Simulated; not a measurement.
# YV3: one candidate structure

Where does YV3 go from the start given, Cu3Au (L1_2) type (Pm-3m, No. 221)?

Computed with an electronic-structure code (DFT PBE, scalar-relativistic, plane waves, PAW, unless a step's input says otherwise).

## Step 1: The structure to begin with

It takes space group Pm-3m (No. 221, cubic). Conventional cell: a = 3.999 Å, b = 3.999 Å, c = 3.999 Å, α = 90.00°, β = 90.00°, γ = 90.00°. Y (site symmetry m-3m) has 12 V at 2.83 Å as nearest neighbours. V (site symmetry 4/mmm) is surrounded by 4 Y at 2.83 Å and 8 V at 2.83 Å.

Coordinates:

```
Y V
1.0
     3.99858    0.00000    0.00000
     0.00000    3.99858    0.00000
     0.00000    0.00000    3.99858
Y V
1 3
Direct
  0.00000 0.00000 0.00000
  0.00000 0.50000 0.50000
  0.50000 0.00000 0.50000
  0.50000 0.50000 0.00000
```

## Step 2: Probe: one point at the start

input.yaml

```yaml
crystal:
  lattice:
    - [3.998578921, 0.0, 0.0]
    - [0.0, 3.998578921, 0.0]
    - [0.0, 0.0, 3.998578921]
  atoms:
    - { symbol: "Y", position: [0.0, 0.0, 0.0] }
    - { symbol: V, position: [0.0, 0.5, 0.5], spin: 2.0 }
    - { symbol: V, position: [0.5, 0.0, 0.5], spin: 2.0 }
    - { symbol: V, position: [0.5, 0.5, 0.0], spin: 2.0 }
basis:
  ecutwfc: 420
kpoints:
  mp_grid: { grid: [4, 4, 4] }
hamiltonian:
  xc: pbe
scf:
  occupations: { method: gaussian, width: 0.1 }
  lower_state_search: "off"
output:
  forces: true
  stress: true
  eigenvalues: true
  populations: true
magnetization:
  spin_polarized: true
```

On the command line:

```sh
$ dft run input.yaml --threads 1 --pin off --max-ram 2560MiB --backend cpu --events-out ev --progress --plain --runs-dir out
```

Standard output, cut to the lines that bear on the results:

```text
[...]
SCF converged after 21 iterations
Magnetization: 0.8652 μB (25.4326 up, 24.5674 down)
Absolute magnetization: 0.8820 μB (∫|ρ↑−ρ↓|, with the PAW one-centre terms)
Spin contamination: 0.0030 ħ² per cell (⟨S²⟩ above its minimum at these occupations)
Per-site moments (μB) at R_I (Å): [(0.000177032668139258, 1.166311686436334), (0.2416071081852558, 1.166311686436334), (0.24160710818525608, 1.166311686436334), (0.24160710818525602, 1.166311686436334)]
Free energy (F): -12582.924121 eV
[...]
E sigma→0 (E₀):  -12582.906260 eV
Entropy (-TS):   -0.035721 eV (-8.930 meV/atom)
Fermi energy:    15.639062 eV
[...]
--- Forces (eV/Å), atoms counted from 1 ---
  atom   1  Y     -0.00000000     0.00000000    -0.00000000
  atom   2  V      0.00000000     0.00000000    -0.00000000
  atom   3  V      0.00000000    -0.00000000     0.00000000
  atom   4  V      0.00000000     0.00000000     0.00000000
[...]
--- Stress (GPa, compression-positive) ---
       11.022236       0.000000      -0.000000
       -0.000000      11.022236       0.000000
        0.000000       0.000000      11.022236
  P = ⅓ Tr σ = 11.0222 GPa (110.222 kbar)
--- Band table (eV; the first three rows and the last of 20) ---
[...]
--- Löwdin populations: 4 sites ---
  site symbol       q [e]    m [muB]
     0      Y     11.5384    -0.0157
     1      V     12.6886     0.2832
     2      V     12.6886     0.2832
     3      V     12.6886     0.2832
  spilling = 0.007919 (of n_electrons = 50.000000)
```

It took 7.5 s on 1 thread of Arm Neoverse V1, shared host; peak memory 0.33 GiB.

Per atom:

| atom | moment in the atom's sphere (μB) | Löwdin electrons |
| --- | --- | --- |
| Y1 | 0.00 | 11.54 |
| V2 | 0.24 | 12.69 |
| V3 | 0.24 | 12.69 |
| V4 | 0.24 | 12.69 |

The Löwdin counts miss 0.40 of the 50 electrons, which the atomic orbitals do not span, so they are no charges.

Read-out: pressure 11.0 GPa, largest force 0.00 eV/Å, gap on this mesh none (metal). With stress or forces this large, a rough relaxation on a coarse mesh goes ahead of the careful one.

## Step 3: A loose first relaxation

Edit input.yaml of step 2 so:

```diff
@@ -7,5 +7,5 @@
     - { symbol: "Y", position: [0.0, 0.0, 0.0] }
-    - { symbol: V, position: [0.0, 0.5, 0.5], spin: 2.0 }
-    - { symbol: V, position: [0.5, 0.0, 0.5], spin: 2.0 }
-    - { symbol: V, position: [0.5, 0.5, 0.0], spin: 2.0 }
+    - { symbol: V, position: [0.0, 0.5, 0.5], spin: 0.27 }
+    - { symbol: V, position: [0.5, 0.0, 0.5], spin: 0.27 }
+    - { symbol: V, position: [0.5, 0.5, 0.0], spin: 0.27 }
 basis:
@@ -26 +26,6 @@
   spin_polarized: true
+relax:
+  adjacent_minimum: "off"
+  f_tol: 0.04
+  max_steps: 70
+  cell: { stress_tol: 0.4 }
```

On the command line:

```sh
$ dft run input.yaml --threads 1 --pin off --max-ram 2560MiB --backend cpu --events-out ev --progress --plain --runs-dir out
```

Standard output:

```text
Warning: RAYON_NUM_THREADS=1 ignored (pool sized by the plan → 1); use --threads N
Engine: dft, aarch64-unknown-linux-gnu
Pseudopotentials: kind: paw
Pseudopotential: Y, paw, valence charge 11, recommended cutoff 420 eV (normal), Y.paw
Pseudopotential: V, paw, valence charge 13, recommended cutoff 420 eV (normal), V.paw
Functional definition: PBE
  parameter kappa = 0.804
  parameter beta = 0.06672455060314922
  exchange = pbe_x(kappa = kappa, mu = beta*pi^2/3)
  correlation = pbe_c(beta = beta)
Crystal: 4 atoms, lattice volume = 63.932 Å³
Basis set: ecut = 420 eV, 1237 PW (Γ), exchange–correlation on 54×54×54 points (8 copies of the dense FFT grid, shifted against one another)
Bands: 31, of which v1, the nominal top of the filled ones, is band 25 counted from 1 (24 counted from 0)
Symmetry: 48 space group operations
Space group: Pm-3m (ITA 221), of the structure as read, at distance tolerance 4.0e-5 Å
Magnetic group: BNS 221.92 (UNI 1594), of the structure as read, at distance tolerance 4.0e-5 Å
k-points: 10 of 64
Non-local potential: Y, projectors of the file, l = 0: 3, l = 1: 2, l = 2: 2, l = 3: 1
Non-local potential: V, projectors of the file, l = 0: 3, l = 1: 2, l = 2: 3, l = 3: 1
PAW form: soft (Blöchl's): semilocal exchange-correlation on the pseudo side does not see the compensation charge
PAW one-centre angular grid: Y, 590 points (default); XC on 64 Gauss nodes
PAW one-centre angular grid: V, 590 points (default); XC on 64 Gauss nodes
Initial density: superposition of atomic densities (chi_scale 0.1, normalization cell)
Starting moments: Σ|m| = 0.81 μB on 3 of 4 sites
Initial wavefunctions: pseudopotential atomic-orbital guess
Functional: x = pbe(κ = 0.804, μ = 0.2195149727645171), c = pbe(β = 0.06672455060314922)
SCF iter   1: F=—  HF=-12583.582061 eV  |F-HF|=—  |Δ(HF+E_count)|=         —  Δρ=4.22e-2 (↑4.22e-2 ↓3.09e-2)  dr2=3.39e0  dr2_m=2.25e-2  M=0.766 μB ∫|m|=0.766 μB  β_m=0.30  ethr=3.10e-3  ⟨swp⟩=4.1  Hψ=2025  notcnv=0
preconditioner: auto → Kerker (q_TF=auto, 2.619 Å⁻¹)  [metal: Δε(μ)=0.012 eV  Ē_g=7.631 eV  σ=0.100 eV  W_gap=0.07  n_scr=18 (ndim 8)  ℏωp=22.8 eV  f_vac=0.000  D(μ)=8.71/eV (n_scr^D=122)]
spin=Collinear: Kerker preconditioning applied to the charge; magnetization (m = ρ↑ − ρ↓) channel mixes plain (no charge-response kernel on spin).
SCF iter   2: F=—  HF=-12582.983171 eV  |F-HF|=—  |Δ(HF+E_count)|=   5.99e-1  Δρ=1.69e-2 (↑1.69e-2 ↓1.24e-2)  dr2=4.03e-1  dr2_m=8.68e-3  M=0.772 μB ∫|m|=0.778 μB  β_m=0.30  ethr=3.10e-3  ⟨swp⟩=2.0  Hψ=1004  notcnv=0  defer=16
SCF iter   3: F=—  HF=-12582.926728 eV  |F-HF|=—  |Δ(HF+E_count)|=   5.64e-2  Δρ=8.77e-3 (↑8.77e-3 ↓8.52e-3)  dr2=1.24e-1  dr2_m=4.18e-3  M=0.774 μB ∫|m|=0.782 μB  β_m=0.30  ethr=8.05e-4  ⟨swp⟩=2.0  Hψ=863  notcnv=0  defer=16
SCF iter   4: F=—  HF=-12582.922935 eV  |F-HF|=—  |Δ(HF+E_count)|=   3.79e-3  Δρ=2.50e-3 (↑2.43e-3 ↓2.50e-3)  dr2=4.35e-3  dr2_m=2.21e-3  M=0.774 μB ∫|m|=0.783 μB  β_m=1.00  ethr=2.49e-4  ⟨swp⟩=2.1  Hψ=1148  notcnv=0  defer=16
SCF iter   5: F=—  HF=-12582.924401 eV  |F-HF|=—  |Δ(HF+E_count)|=   1.47e-3  Δρ=1.26e-3 (↑1.26e-3 ↓1.13e-3)  dr2=1.34e-3  dr2_m=1.09e-4  M=0.801 μB ∫|m|=0.814 μB  β_m=1.00  ethr=8.70e-6  ⟨swp⟩=2.2  Hψ=873  notcnv=0  defer=16
SCF iter   6: F=—  HF=-12582.923911 eV  |F-HF|=—  |Δ(HF+E_count)|=   4.90e-4  Δρ=4.91e-4 (↑3.19e-4 ↓4.91e-4)  dr2=1.63e-4  dr2_m=4.80e-5  M=0.819 μB ∫|m|=0.834 μB  β_m=1.00  ethr=2.67e-6  ⟨swp⟩=2.0  Hψ=1148  notcnv=0  defer=16
SCF iter   7: F=—  HF=-12582.923972 eV  |F-HF|=—  |Δ(HF+E_count)|=   6.12e-5  Δρ=3.26e-4 (↑1.35e-4 ↓3.26e-4)  dr2=9.49e-5  dr2_m=1.74e-5  M=0.830 μB ∫|m|=0.845 μB  β_m=1.00  ethr=3.25e-7  ⟨swp⟩=2.2  Hψ=859  notcnv=0  defer=16
SCF iter   8: F=—  HF=-12582.924013 eV  |F-HF|=—  |Δ(HF+E_count)|=   4.04e-5  Δρ=1.39e-4 (↑9.91e-5 ↓1.39e-4)  dr2=7.77e-6  dr2_m=6.79e-6  M=0.836 μB ∫|m|=0.852 μB  β_m=0.30  ethr=1.90e-7  ⟨swp⟩=2.0  Hψ=1044  notcnv=0  defer=16
Mixer restart at iter 8: flushing history
spin-set hold released at iteration 8 (site moments contracting): the magnetisation degrees of freedom join the quasi-Newton model from the next iteration; the mixer history was flushed
SCF iter   9: F=—  HF=-12582.924049 eV  |F-HF|=—  |Δ(HF+E_count)|=   3.65e-5  Δρ=1.31e-4 (↑9.56e-5 ↓1.31e-4)  dr2=5.52e-6  dr2_m=6.58e-6  M=0.838 μB ∫|m|=0.853 μB  β_m=0.65  ethr=1.55e-8  ⟨swp⟩=2.0  Hψ=761  notcnv=0  defer=16
SCF iter  10: F=—  HF=-12582.924110 eV  |F-HF|=—  |Δ(HF+E_count)|=   6.05e-5  Δρ=1.15e-4 (↑1.15e-4 ↓6.70e-5)  dr2=2.58e-6  dr2_m=4.62e-6  M=0.845 μB ∫|m|=0.861 μB  β_m=0.82  ethr=1.10e-8  ⟨swp⟩=2.0  Hψ=1122  notcnv=0  defer=16
SCF iter  11: F=—  HF=-12582.924113 eV  |F-HF|=—  |Δ(HF+E_count)|=   3.70e-6  Δρ=9.25e-5 (↑6.38e-5 ↓9.25e-5)  dr2=8.78e-7  dr2_m=3.52e-6  M=0.848 μB ∫|m|=0.864 μB  β_m=0.91  ethr=5.16e-9  ⟨swp⟩=2.0  Hψ=1024  notcnv=0  defer=16
SCF iter  12: F=—  HF=-12582.924119 eV  |F-HF|=—  |Δ(HF+E_count)|=   5.24e-6  Δρ=6.19e-5 (↑3.97e-5 ↓6.19e-5)  dr2=5.08e-7  dr2_m=1.48e-6  M=0.856 μB ∫|m|=0.872 μB  β_m=0.77  ethr=1.76e-9  ⟨swp⟩=2.0  Hψ=1116  notcnv=0  defer=16
SCF iter  13: F=—  HF=-12582.924120 eV  |F-HF|=—  |Δ(HF+E_count)|=   1.81e-6  Δρ=1.63e-5 (↑1.63e-5 ↓1.27e-5)  dr2=3.77e-8  dr2_m=1.14e-7  M=0.863 μB ∫|m|=0.880 μB  β_m=0.98  ethr=2.00e-10  ⟨swp⟩=4.5  Hψ=2520  notcnv=0
iter 14 did not close the SCF: its close was put off for a magnetic moment that had not settled (scf_convergence_deferred on its scf_iter line)
SCF iter  14: F=-12582.924120 eV  HF=-12582.924121 eV  |F-HF|=6.91e-8  |Δ(HF+E_count)|=   1.78e-7  Δρ=6.47e-6 (↑6.47e-6 ↓6.02e-6)  dr2=8.38e-8  dr2_m=3.57e-9  M=0.865 μB ∫|m|=0.882 μB  β_m=0.99  ethr=7.54e-11  ⟨swp⟩=3.8  Hψ=1817  notcnv=0
SCF iter  15: F=-12582.924121 eV  HF=-12582.924121 eV  |F-HF|=2.55e-11  |Δ(HF+E_count)|=   1.84e-9  Δρ=9.81e-7 (↑9.81e-7 ↓5.52e-7)  dr2=5.28e-10  dr2_m=1.68e-10  M=0.865 μB ∫|m|=0.882 μB  ethr=7.54e-11  ⟨swp⟩=2.0  Hψ=1859  notcnv=0
SCF 1 converged in 15 iterations: F = -12582.924121 eV  dr2 = 5.28e-10
relax step   1: F+E_penalty+E_count = -12582.92412050 eV  Δ(F+E_penalty+E_count) = +0.000e0 eV  max|allowed force component| = 6.797e-29 eV/Å  Δτ_max = 0.0000 Å  P = +11.022 GPa  Ω = 63.932 Å³  (15 SCF iters, dr2 threshold 1.00e-7 eV, accepted)
[... 22 lines left out ...]
relax step   2: F+E_penalty+E_count = -12583.04309842 eV  Δ(F+E_penalty+E_count) = -1.190e-1 eV  max|allowed force component| = 3.839e-29 eV/Å  Δτ_max = 0.0000 Å  P = -5.307 GPa  Ω = 73.745 Å³  energy of the carried Pulay correction = -2.652e-3 eV  (11 SCF iters, dr2 threshold 4.00e-7 eV, accepted)
[... 17 lines left out ...]
relax step   3: F+E_penalty+E_count = -12583.11096721 eV  Δ(F+E_penalty+E_count) = -6.787e-2 eV  max|allowed force component| = 1.259e-29 eV/Å  Δτ_max = 0.0000 Å  P = -0.641 GPa  Ω = 70.242 Å³  energy of the carried Pulay correction = -1.750e-3 eV  (9 SCF iters, dr2 threshold 4.00e-7 eV, accepted)
[... 13 lines left out ...]
relax step   4: F+E_penalty+E_count = -12583.11192573 eV  Δ(F+E_penalty+E_count) = -9.585e-4 eV  max|allowed force component| = 8.152e-30 eV/Å  Δτ_max = 0.0000 Å  P = -0.029 GPa  Ω = 69.836 Å³  energy of the carried Pulay correction = -1.642e-3 eV  (6 SCF iters, dr2 threshold 4.00e-7 eV, accepted)
[... 10 lines left out ...]
relax step   5: F+E_penalty+E_count = -12583.11410146 eV  Δ(F+E_penalty+E_count) = -2.176e-3 eV  max|allowed force component| = 8.152e-30 eV/Å  Δτ_max = 0.0000 Å  P = +0.015 GPa  Ω = 69.836 Å³  stress off target by 1.52e-2 GPa  SCF on the basis re-selected at this cell (its energy is not comparable with the rows above)  (4 SCF iters)
basis re-selected at this cell: Δ(F+E_penalty+E_count) = -2.176e-3 eV, ΔP = +0.044 GPa vs the last step (what re-selecting the basis moved, of the pressure what is left beyond the Pulay correction that the steps carried, after the strain that the cell walked since its last selection, with what the two solves' SCF thresholds leave and, on support functions, any second-order correction that the steps lacked; it is no measure of the basis error at this ecutwfc). The dense FFT grid was sized anew with the basis: this SCF ran on 30×30×30 points, the steps before it on 27×27×27, so part of this shift can come from that change (see relax.cell in the input reference). This SCF's stress stands 1.52e-2 GPa from its target on what of the cell is left free (relax.cell.stress_tol is 4.00e-1 GPa) and its largest allowed force component is 8.15e-30 eV/Å (relax.f_tol is 4.00e-2 eV/Å): within both
SCF converged after 4 iterations
Magnetization: 0.9295 μB (25.4648 up, 24.5352 down)
Absolute magnetization: 0.9519 μB (∫|ρ↑−ρ↓|, with the PAW one-centre terms)
Spin contamination: 0.0049 ħ² per cell (⟨S²⟩ above its minimum at these occupations)
Per-site moments (μB) at R_I (Å): [(-0.0043097453381983584, 1.2011654911480472), (0.2660465499573559, 1.2011654911480472), (0.26604654995735566, 1.2011654911480472), (0.2660465499573558, 1.2011654911480472)]
Free energy (F): -12583.114101 eV
Harris-Foulkes:  -12583.114101 eV  (|F-HF|=4.85e-9)
Internal energy: -12583.078363 eV  (E = F + TS)
E sigma→0 (E₀):  -12583.096232 eV
Entropy (-TS):   -0.035738 eV (-8.935 meV/atom)
Fermi energy:    14.109551 eV
--- Per-component energies (eV) ---
  E_band       = -601.429748
  E_kinetic    = 1312.199692
  E_local      = -3636.799037  (includes V_loc(G=0)·N_el)
  E_nonlocal   = -82.134552
  E_hartree    = 1572.800147
  E_xc         = -563.033141
  E_vxc        = -692.932665  (∫ρ·V_xc dr)
  E_paw        = -6164.326443  (= ΣΔE_a)
  E_vpaw       = -647.363530  (= ΣTr[D̂ρ^β])
  E_aug_tail   = 0.000758  (compensation charges beyond the density's cutoff)
  E_ewald      = -5021.785787
  E_smearing   = -0.035738  (= −TS)
  E_closure    = -0.000000  (closes the sum)
  Σ components = -12583.114101   (vs F -12583.114101, Δ=0.00e0)
--- Forces (eV/Å), atoms counted from 1 ---
  atom   1  Y      0.00000000     0.00000000     0.00000000
  atom   2  V     -0.00000000    -0.00000000     0.00000000
  atom   3  V      0.00000000    -0.00000000     0.00000000
  atom   4  V     -0.00000000    -0.00000000     0.00000000
  max |Σ_I F_I| component: 1.79e-29 eV/Å
--- Stress (GPa, compression-positive) ---
        0.015213       0.000000       0.000000
        0.000000       0.015213       0.000000
        0.000000       0.000000       0.015213
  P = ⅓ Tr σ = 0.0152 GPa (0.152 kbar)
--- Band table (eV; the first three rows and the last of 20) ---
  k-point 0 ↑: bands = ["-50.1478", "-50.0830", "-50.0830", "-27.0455", "-24.0941", "-24.0941", "-24.0941", "-23.9188", "-23.9188", "-23.9188", "-23.8301", "-23.8301", "-23.8301", "-7.1981", "-7.1981", "-7.1981", "8.0031", "10.9471", "10.9471", "11.5950", "11.9409", "11.9409", "11.9409", "14.3364", "14.3364", "14.3364", "15.6577", "15.6577", "16.2300", "16.4540", "16.4540"]
[... 3 lines left out ...]
--- Relaxed structure (4 steps of the walk, 4 accepted, 1 SCFs on fresh bases) ---
  F+E_penalty+E_count = -12583.11410146 eV   max|allowed force component| = 8.152e-30 eV/Å   (the final SCF, on the basis selected at the relaxed cell)
  cell:  # Å, volume = 69.8364 Å³
    - [4.118071583602686, -3.5308715647099323e-34, 5.456801509097168e-34]
    - [-3.5308715647099323e-34, 4.118071583602686, 0.0]
    - [5.456801509097168e-34, 0.0, 4.118071583602686]
  atoms:
    - { symbol: Y, position: [1.5252364096627972e-34, -9.031005057218391e-36, 4.013780025432932e-36] }
    - { symbol: V, position: [-1.0435828066120525e-34, 0.5, 0.5] }
    - { symbol: V, position: [0.5, 5.117569532426828e-35, 0.5] }
    - { symbol: V, position: [0.5, 0.5, -8.027560050865866e-36] }
--- Löwdin populations: 4 sites ---
  site symbol       q [e]    m [muB]
     0      Y     11.4627    -0.0274
     1      V     12.6970     0.3062
     2      V     12.6970     0.3062
     3      V     12.6970     0.3062
  spilling = 0.008926 (of n_electrons = 50.000000)
```

Run time: 21 s. Hardware: 1 thread of Arm Neoverse V1, shared host; peak memory 0.34 GiB.

Step by step:

```csv
step,energy from step 1 (eV/cell),largest force component (eV/Å),pressure (GPa),volume (Å³)
1,0.0000,0.0000,11.02,63.93
2,-0.1190,0.0000,-5.31,73.75
3,-0.1868,0.0000,-0.64,70.24
4,-0.1878,0.0000,-0.03,69.84
5,-0.1900,0.0000,0.02,69.84
```

Step 1 is the start. Step 5 repeats the geometry before it on a plane-wave basis chosen anew for that cell, so its energy need not be comparable with the rows above.

|  | before | after | change |
| --- | --- | --- | --- |
| a (Å) | 3.999 | 4.118 | +3.0 % |
| b (Å) | 3.999 | 4.118 | +3.0 % |
| c (Å) | 3.999 | 4.118 | +3.0 % |
| volume (Å³/atom) | 15.98 | 17.46 | +9.2 % |
| shortest distance (Å) | 2.827 | 2.912 | +3.0 % |
| space group (0.01 Å) | Pm-3m | Pm-3m | same |

Forces and stress were held to the start's 48 operations: a distortion of lower symmetry was not tested.

Per atom:

| atom | moment in the atom's sphere (μB) | Löwdin electrons |
| --- | --- | --- |
| Y1 | 0.00 | 11.46 |
| V2 | 0.27 | 12.70 |
| V3 | 0.27 | 12.70 |
| V4 | 0.27 | 12.70 |

The Löwdin counts miss 0.45 of the 50 electrons, which the atomic orbitals do not span, so they are no charges.

(Part 1 of 3 ends here.)
